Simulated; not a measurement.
# HfMnN2: a trial structure relaxed, part 3 of 4

Where does this trial cell of HfMnN2 go when cell and atoms are let free?

DFT PBE, scalar-relativistic, plane waves, PAW. Earlier steps stand in the parts before.

### Step 4. Full relaxation

The end of the coarse run is made exact in the group found at a tolerance of 0.06 Å and reduced to its primitive cell.

The input, input.yaml:

```yaml
crystal:
  lattice:
    - [3.1904253848, 0.0, 0.0]
    - [-1.5952126924, 2.7629894321, 0.0]
    - [0.0, 0.0, 7.5760579042]
  atoms:
    - { symbol: Hf, position: [0.0, 0.0, 0.0] }
    - { symbol: Mn, position: [0.0, 0.0, 0.5], spin: 2.26 }
    - { symbol: "N", position: [0.0, 0.0, 0.2723722802], spin: -0.35 }
    - { symbol: "N", position: [0.0, 0.0, 0.7276277198], spin: -0.35 }
basis:
  ecutwfc: 420
kpoints:
  mp_grid: { grid: [18, 18, 6] }
hamiltonian:
  xc: pbe
scf:
  occupations: { method: gaussian, width: 0.1 }
output:
  forces: true
  stress: true
  eigenvalues: true
  populations: true
magnetization:
  spin_polarized: true
relax:
  adjacent_minimum: "off"
  f_tol: 0.01
  max_steps: 80
  cell: { stress_tol: 0.05 }
```

Command:

```bash
$ dft run input.yaml --threads 1 --pin off --max-ram 2560MiB --backend cpu --events-out ev --progress --plain --runs-dir out
```

The log of the run:

```text
Warning: RAYON_NUM_THREADS=1 ignored (pool sized by the plan → 1); use --threads N
Engine: dft, x86_64-unknown-linux-gnu
Pseudopotentials: kind: paw
Pseudopotential: Hf, paw, valence charge 26, recommended cutoff 420 eV (normal), Hf.paw
Pseudopotential: Mn, paw, valence charge 15, recommended cutoff 420 eV (normal), Mn.paw
Pseudopotential: N, paw, valence charge 5, recommended cutoff 420 eV (normal), N.paw
Functional definition: PBE
  parameter kappa = 0.804
  parameter beta = 0.06672455060314922
  exchange = pbe_x(kappa = kappa, mu = beta*pi^2/3)
  correlation = pbe_c(beta = beta)
Crystal: 4 atoms, lattice volume = 66.784 Å³
Basis set: ecut = 420 eV, 1321 PW (Γ), exchange–correlation on 48×48×108 points (8 copies of the dense FFT grid, shifted against one another)
Bands: 33, of which v1, the nominal top of the filled ones, is band 26 counted from 1 (25 counted from 0)
Symmetry: 24 space group operations
Space group: P6/mmm (ITA 191), of the structure as read, at distance tolerance 4.1e-5 Å
Magnetic group: BNS 191.233 (UNI 1463), of the structure as read, at distance tolerance 4.1e-5 Å
k-points: 148 of 1944
Non-local potential: Hf, projectors of the file, l = 0: 3, l = 1: 2, l = 2: 2, l = 3: 3
Non-local potential: Mn, projectors of the file, l = 0: 3, l = 1: 2, l = 2: 3, l = 3: 1
Non-local potential: N, projectors of the file, l = 0: 2, l = 1: 2, l = 2: 1
PAW form: soft (Blöchl's): semilocal exchange-correlation on the pseudo side does not see the compensation charge
PAW one-centre angular grid: Hf, 590 points (default); XC on 64 Gauss nodes
PAW one-centre angular grid: Mn, 590 points (default); XC on 64 Gauss nodes
PAW one-centre angular grid: N, 110 points (default); XC on 64 Gauss nodes
Initial density: superposition of atomic densities (chi_scale 0.1, normalization cell, long waves kept (reshape's long-wave potential 0.72 eV rms))
Starting moments: Σ|m| = 2.96 μB on 3 of 4 sites
Initial wavefunctions: pseudopotential atomic-orbital guess
Functional: x = pbe(κ = 0.804, μ = 0.2195149727645171), c = pbe(β = 0.06672455060314922)
SCF iter   1: F=—  HF=-20390.182689 eV  |F-HF|=—  |Δ(HF+E_count)|=         —  Δρ=8.61e-2 (↑8.16e-2 ↓8.61e-2)  dr2=8.25e1  dr2_m=4.41e-1  M=2.033 μB ∫|m|=3.122 μB  β_m=0.30  ethr=3.10e-3  ⟨swp⟩=5.2  Hψ=33749  notcnv=0
Mixer restart at iter 1: flushing history
preconditioner: auto → Kerker (q_TF=auto, 2.608 Å⁻¹)  [metal: Δε(μ)=0.003 eV  Ē_g=11.026 eV  σ=0.100 eV  W_gap=0.01  n_scr=24 (ndim 8)  ℏωp=26.9 eV  f_vac=0.000  D(μ)=4.19/eV (n_scr^D=50)]
spin=Collinear: Kerker preconditioning applied to the charge; magnetization (m = ρ↑ − ρ↓) channel mixes plain (no charge-response kernel on spin).
SCF iter   2: F=—  HF=-20384.211724 eV  |F-HF|=—  |Δ(HF+E_count)|=    5.97e0  Δρ=5.01e-2 (↑5.01e-2 ↓4.66e-2)  dr2=2.55e1  dr2_m=4.95e-1  M=2.229 μB ∫|m|=3.429 μB  β_m=0.42  ethr=3.10e-3  ⟨swp⟩=3.0  Hψ=22075  notcnv=0  defer=501
SCF iter   3: F=—  HF=-20383.341414 eV  |F-HF|=—  |Δ(HF+E_count)|=   8.70e-1  Δρ=2.14e-2 (↑2.14e-2 ↓1.77e-2)  dr2=1.90e0  dr2_m=5.59e-2  M=2.307 μB ∫|m|=3.579 μB  β_m=0.48  ethr=3.10e-3  ⟨swp⟩=3.1  Hψ=19661  notcnv=0  defer=531
SCF iter   4: F=—  HF=-20384.812010 eV  |F-HF|=—  |Δ(HF+E_count)|=    1.47e0  Δρ=1.18e-2 (↑1.14e-2 ↓1.18e-2)  dr2=4.97e-1  dr2_m=7.74e-3  M=2.223 μB ∫|m|=3.592 μB  β_m=0.68  ethr=3.10e-3  ⟨swp⟩=2.2  Hψ=13899  notcnv=0  defer=553
SCF iter   5: F=—  HF=-20385.153099 eV  |F-HF|=—  |Δ(HF+E_count)|=   3.41e-1  Δρ=5.61e-3 (↑5.61e-3 ↓4.81e-3)  dr2=7.84e-2  dr2_m=2.54e-3  M=2.141 μB ∫|m|=3.649 μB  β_m=0.70  ethr=9.74e-4  ⟨swp⟩=2.3  Hψ=17452  notcnv=0  defer=554
SCF iter   6: F=—  HF=-20385.149729 eV  |F-HF|=—  |Δ(HF+E_count)|=         —  Δρ=4.07e-3 (↑4.07e-3 ↓3.36e-3)  dr2=1.39e-2  dr2_m=4.79e-3  M=2.056 μB ∫|m|=3.763 μB  β_m=0.70  ethr=1.54e-4  ⟨swp⟩=2.1  Hψ=20045  notcnv=0  defer=545
Mixer restart at iter 6: flushing history
SCF iter   7: F=—  HF=-20385.152807 eV  |F-HF|=—  |Δ(HF+E_count)|=   3.08e-3  Δρ=3.66e-3 (↑3.66e-3 ↓1.68e-3)  dr2=1.18e-2  dr2_m=3.32e-3  M=2.039 μB ∫|m|=3.831 μB  β_m=0.63  ethr=2.72e-5  ⟨swp⟩=2.2  Hψ=18839  notcnv=0  defer=543
SCF iter   8: F=—  HF=-20385.150839 eV  |F-HF|=—  |Δ(HF+E_count)|=   1.97e-3  Δρ=1.83e-3 (↑1.83e-3 ↓1.37e-3)  dr2=4.69e-3  dr2_m=1.27e-3  M=2.027 μB ∫|m|=3.834 μB  β_m=0.82  ethr=2.31e-5  ⟨swp⟩=2.0  Hψ=16750  notcnv=0  defer=544
SCF iter   9: F=—  HF=-20385.150881 eV  |F-HF|=—  |Δ(HF+E_count)|=   4.20e-5  Δρ=4.30e-4 (↑3.89e-4 ↓4.30e-4)  dr2=3.17e-4  dr2_m=6.55e-5  M=2.006 μB ∫|m|=3.862 μB  β_m=0.91  ethr=9.19e-6  ⟨swp⟩=2.5  Hψ=15330  notcnv=0  defer=544
SCF iter  10: F=—  HF=-20385.150981 eV  |F-HF|=—  |Δ(HF+E_count)|=   9.99e-5  Δρ=2.56e-4 (↑2.56e-4 ↓2.10e-4)  dr2=1.57e-4  dr2_m=3.64e-6  M=2.005 μB ∫|m|=3.863 μB  β_m=0.88  ethr=6.21e-7  ⟨swp⟩=2.4  Hψ=16180  notcnv=0  defer=543
SCF iter  11: F=—  HF=-20385.150983 eV  |F-HF|=—  |Δ(HF+E_count)|=   1.40e-6  Δρ=2.79e-4 (↑2.79e-4 ↓1.14e-4)  dr2=8.97e-5  dr2_m=5.16e-6  M=2.003 μB ∫|m|=3.863 μB  β_m=0.74  ethr=3.09e-7  ⟨swp⟩=2.0  Hψ=16683  notcnv=0  defer=544
SCF iter  12: F=—  HF=-20385.151254 eV  |F-HF|=—  |Δ(HF+E_count)|=   2.71e-4  Δρ=1.18e-4 (↑1.18e-4 ↓6.36e-5)  dr2=2.96e-5  dr2_m=5.45e-7  M=2.003 μB ∫|m|=3.863 μB  β_m=0.87  ethr=1.76e-7  ⟨swp⟩=2.0  Hψ=14010  notcnv=0  defer=544
SCF iter  13: F=—  HF=-20385.151255 eV  |F-HF|=—  |Δ(HF+E_count)|=   9.03e-7  Δρ=2.84e-5 (↑2.84e-5 ↓1.15e-5)  dr2=8.82e-7  dr2_m=1.24e-7  M=2.003 μB ∫|m|=3.863 μB  β_m=0.88  ethr=5.81e-8  ⟨swp⟩=1.9  Hψ=11521  notcnv=0  defer=544
SCF iter  14: F=—  HF=-20385.151255 eV  |F-HF|=—  |Δ(HF+E_count)|=   1.11e-7  Δρ=8.94e-6 (↑4.85e-6 ↓8.94e-6)  dr2=9.15e-8  dr2_m=5.21e-9  M=2.003 μB ∫|m|=3.863 μB  β_m=0.94  ethr=1.73e-9  ⟨swp⟩=2.0  Hψ=16870  notcnv=0  defer=544
SCF iter  15: F=—  HF=-20385.151255 eV  |F-HF|=—  |Δ(HF+E_count)|=   7.50e-8  Δρ=7.23e-6 (↑4.64e-6 ↓7.23e-6)  dr2=1.24e-7  dr2_m=2.46e-9  M=2.003 μB ∫|m|=3.863 μB  β_m=0.97  ethr=1.79e-10  ⟨swp⟩=2.0  Hψ=14956  notcnv=0  defer=544
SCF iter  16: F=-20385.151255 eV  HF=-20385.151255 eV  |F-HF|=1.03e-8  |Δ(HF+E_count)|=   6.26e-9  Δρ=1.98e-6 (↑1.98e-6 ↓1.64e-6)  dr2=9.63e-9  dr2_m=1.58e-10  M=2.003 μB ∫|m|=3.863 μB  ethr=1.79e-10  ⟨swp⟩=8.4  Hψ=40366  notcnv=0
SCF 1 converged in 16 iterations: F = -20385.151255 eV  dr2 = 9.63e-9
relax step   1: F+E_penalty+E_count = -20385.15125468 eV  Δ(F+E_penalty+E_count) = +0.000e0 eV  max|allowed force component| = 7.554e-2 eV/Å  Δτ_max = 0.0000 Å  P = +0.265 GPa  Ω = 66.784 Å³  (16 SCF iters, dr2 threshold 1.00e-7 eV, accepted)
[... from here on, the SCF cycles and remarks between the steps are left out ...]
relax step   2: F+E_penalty+E_count = -20385.15057134 eV  Δ(F+E_penalty+E_count) = +6.833e-4 eV  max|allowed force component| = 4.867e-2 eV/Å  Δτ_max = 0.0009 Å  P = -0.080 GPa  Ω = 67.290 Å³  energy of the carried Pulay correction = -9.075e-4 eV  (10 SCF iters, dr2 threshold 4.00e-7 eV, accepted)
relax step   3: F+E_penalty+E_count = -20385.15094365 eV  Δ(F+E_penalty+E_count) = -3.723e-4 eV  max|allowed force component| = 1.644e-2 eV/Å  Δτ_max = 0.0018 Å  P = +0.137 GPa  Ω = 67.116 Å³  energy of the carried Pulay correction = -5.959e-4 eV  (7 SCF iters, dr2 threshold 1.48e-7 eV, accepted)
relax step   4: F+E_penalty+E_count = -20385.15100202 eV  Δ(F+E_penalty+E_count) = -5.837e-5 eV  max|allowed force component| = 5.114e-3 eV/Å  Δτ_max = 0.0007 Å  P = +0.029 GPa  Ω = 67.116 Å³  energy of the carried Pulay correction = -5.968e-4 eV  (7 SCF iters, dr2 threshold 4.00e-7 eV, accepted)
relax step   5: F+E_penalty+E_count = -20385.15102180 eV  Δ(F+E_penalty+E_count) = -1.978e-5 eV  max|allowed force component| = 2.046e-3 eV/Å  Δτ_max = 0.0001 Å  P = +0.006 GPa  Ω = 67.107 Å³  energy of the carried Pulay correction = -5.813e-4 eV  (7 SCF iters, dr2 threshold 2.39e-8 eV, accepted)
relax step   6: F+E_penalty+E_count = -20385.15158506 eV  Δ(F+E_penalty+E_count) = -5.633e-4 eV  max|allowed force component| = 1.983e-3 eV/Å  Δτ_max = 0.0000 Å  P = +0.018 GPa  Ω = 67.107 Å³  stress off target by 6.42e-2 GPa  SCF on the basis re-selected at this cell (its energy is not comparable with the rows above)  (11 SCF iters)
relax step   7: F+E_penalty+E_count = -20385.15160129 eV  Δ(F+E_penalty+E_count) = -1.623e-5 eV  max|allowed force component| = 3.550e-4 eV/Å  Δτ_max = 0.0000 Å  P = -0.001 GPa  Ω = 67.097 Å³  energy of the carried Pulay correction = +1.446e-5 eV  (7 SCF iters, dr2 threshold 1.03e-8 eV, accepted)
relax step   8: F+E_penalty+E_count = -20385.15158334 eV  Δ(F+E_penalty+E_count) = +1.795e-5 eV  max|allowed force component| = 3.714e-4 eV/Å  Δτ_max = 0.0000 Å  P = -0.001 GPa  Ω = 67.097 Å³  stress off target by 2.03e-3 GPa  SCF on the basis re-selected at this cell (its energy is not comparable with the rows above)  (8 SCF iters)
basis re-selected at this cell: Δ(F+E_penalty+E_count) = +1.795e-5 eV, ΔP = -0.000 GPa vs the last step (what re-selecting the basis moved, of the pressure what is left beyond the Pulay correction that the steps carried, after the strain that the cell walked since its last selection, with what the two solves' SCF thresholds leave and, on support functions, any second-order correction that the steps lacked; it is no measure of the basis error at this ecutwfc). This SCF's stress stands 2.03e-3 GPa from its target on what of the cell is left free (relax.cell.stress_tol is 5.00e-2 GPa) and its largest allowed force component is 3.71e-4 eV/Å (relax.f_tol is 1.00e-2 eV/Å): within both
SCF converged after 8 iterations
Magnetization: 2.0229 μB (26.5115 up, 24.4885 down)
Absolute magnetization: 3.8838 μB (∫|ρ↑−ρ↓|, with the PAW one-centre terms)
Spin contamination: 0.6156 ħ² per cell (⟨S²⟩ above its minimum at these occupations)
Per-site moments (μB) at R_I (Å): [(0.060540300147754286, 0.850575069579994), (2.0559098654503964, 0.712450992340357), (-0.33215932647528235, 0.7124509923403572), (-0.33215932647528235, 0.712450992340357)]
Free energy (F): -20385.151583 eV
Harris-Foulkes:  -20385.151583 eV  (|F-HF|=0.00e0)
Internal energy: -20385.135314 eV  (E = F + TS)
E sigma→0 (E₀):  -20385.143449 eV
Entropy (-TS):   -0.016270 eV (-4.067 meV/atom)
Fermi energy:    9.859450 eV
--- Per-component energies (eV) ---
  E_band       = -497.755905
  E_kinetic    = 976.237746
  E_local      = -9499.913209  (includes V_loc(G=0)·N_el)
  E_nonlocal   = -910.332909
  E_hartree    = 4201.850691
  E_xc         = -528.596792
  E_vxc        = -556.991889  (∫ρ·V_xc dr)
  E_paw        = -8479.537594  (= ΣΔE_a)
  E_vpaw       = 1089.542700  (= ΣTr[D̂ρ^β])
  E_aug_tail   = 0.000173  (compensation charges beyond the density's cutoff)
  E_ewald      = -6144.843421
  E_smearing   = -0.016270  (= −TS)
  E_closure    = -0.000000  (closes the sum)
  Σ components = -20385.151583   (vs F -20385.151583, Δ=0.00e0)
--- Forces (eV/Å), atoms counted from 1 ---
  atom   1  Hf    -0.00000000     0.00000000     0.00000000
  atom   2  Mn     0.00000000     0.00000000     0.00000000
  atom   3  N      0.00000000    -0.00000000     0.00037141
  atom   4  N      0.00000000     0.00000000    -0.00037141
  max |Σ_I F_I| component: 1.16e-18 eV/Å
--- Stress (GPa, compression-positive) ---
       -0.001041       0.000000      -0.000000
       -0.000000      -0.001041      -0.000000
       -0.000000      -0.000000      -0.002028
  P = ⅓ Tr σ = -0.0014 GPa (-0.014 kbar)
--- Band table (eV; the first three rows and the last of 296) ---
  k-point 0 ↑: bands = ["-70.9665", "-51.6429", "-39.7608", "-39.7608", "-39.5443", "-20.2627", "-20.1868", "-20.1868", "-3.7607", "-2.4027", "-1.7033", "-1.6228", "-1.5461", "-1.5461", "-1.4336", "-1.4336", "-1.2845", "4.1727", "6.1441", "6.5748", "7.2939", "7.2939", "7.8338", "7.8338", "8.8546", "10.6713", "10.6713", "11.3614", "11.3614", "11.7583", "11.7583", "15.9814", "16.1737"]
[... 3 lines left out ...]
--- Relaxed structure (6 steps of the walk, 6 accepted, 2 SCFs on fresh bases) ---
  F+E_penalty+E_count = -20385.15158334 eV   max|allowed force component| = 3.714e-4 eV/Å   (the final SCF, on the basis selected at the relaxed cell)
  cell:  # Å, volume = 67.0973 Å³
    - [3.1974291964057193, -3.227354739415538e-33, -1.4713130932207264e-19]
    - [-1.5987145982028597, 2.769054910889416, 7.356565466103527e-20]
    - [-3.493814098453818e-19, -2.877067542216566e-33, 7.578308179007765]
  atoms:
    - { symbol: Hf, position: [1.0215754898365447e-35, -2.0137632555646824e-37, 0.0] }
    - { symbol: Mn, position: [0.0, 5.956201178440128e-38, 0.4999999999999999] }
    - { symbol: N, position: [1.2297127325086569e-20, 7.090715688604741e-38, 0.27209241429249353] }
    - { symbol: N, position: [-1.2297127325086575e-20, 7.090715688626123e-38, 0.7279075857075061] }
--- Löwdin populations: 4 sites ---
  site symbol       q [e]    m [muB]
     0     Hf     25.4509     0.2881
     1     Mn     14.2529     2.7225
     2      N      5.5688    -0.5097
     3      N      5.5688    -0.5097
  spilling = 0.003109 (of n_electrons = 51.000000)
```

It took 5.8 min on 1 thread of Intel Xeon Platinum 8259CL at 2.50GHz (Skylake/Cascade Lake), shared host; peak memory 0.8 GiB.

The steps of the relaxation:

| step | E - E(step 1) (eV/cell) | largest force component (eV/Å) | pressure (GPa) | volume (Å³) |
| --- | --- | --- | --- | --- |
| 1 | 0.0000 | 0.0755 | 0.27 | 66.78 |
| 2 | 0.0007 | 0.0487 | -0.08 | 67.29 |
| 3 | 0.0003 | 0.0164 | 0.14 | 67.12 |
| 4 | 0.0003 | 0.0051 | 0.03 | 67.12 |
| 5 | 0.0002 | 0.0020 | 0.01 | 67.11 |
| 6 | -0.0003 | 0.0020 | 0.02 | 67.11 |
| 7 | -0.0003 | 0.0004 | 0.00 | 67.10 |
| 8 | -0.0003 | 0.0004 | 0.00 | 67.10 |

Step 1 is the start. Steps 6, 8 each repeat the geometry before them on a plane-wave basis chosen anew, so the energy can jump there without any move.

|  | before | after | change |
| --- | --- | --- | --- |
| a (Å) | 3.190 | 3.197 | +0.2 % |
| b (Å) | 3.190 | 3.197 | +0.2 % |
| c (Å) | 7.576 | 7.578 | 0.0 % |
| volume (Å³/atom) | 16.70 | 16.77 | +0.5 % |
| shortest distance (Å) | 1.725 | 1.727 | +0.2 % |
| space group (0.01 Å) | P6/mmm | P6/mmm | same |

The run keeps the 24 symmetry operations of the start, so it could not have lowered the symmetry.

Site by site:

```tsv
atom	moment in the atom's sphere (μB)	Löwdin electrons
Hf1	0.06	25.45
Mn2	2.06	14.25
N3	-0.33	5.57
N4	-0.33	5.57
```

The Löwdin counts miss 0.16 of the 51 electrons, which the atomic orbitals do not span, so they are no charges.

(Continued in part 4 of 4.)
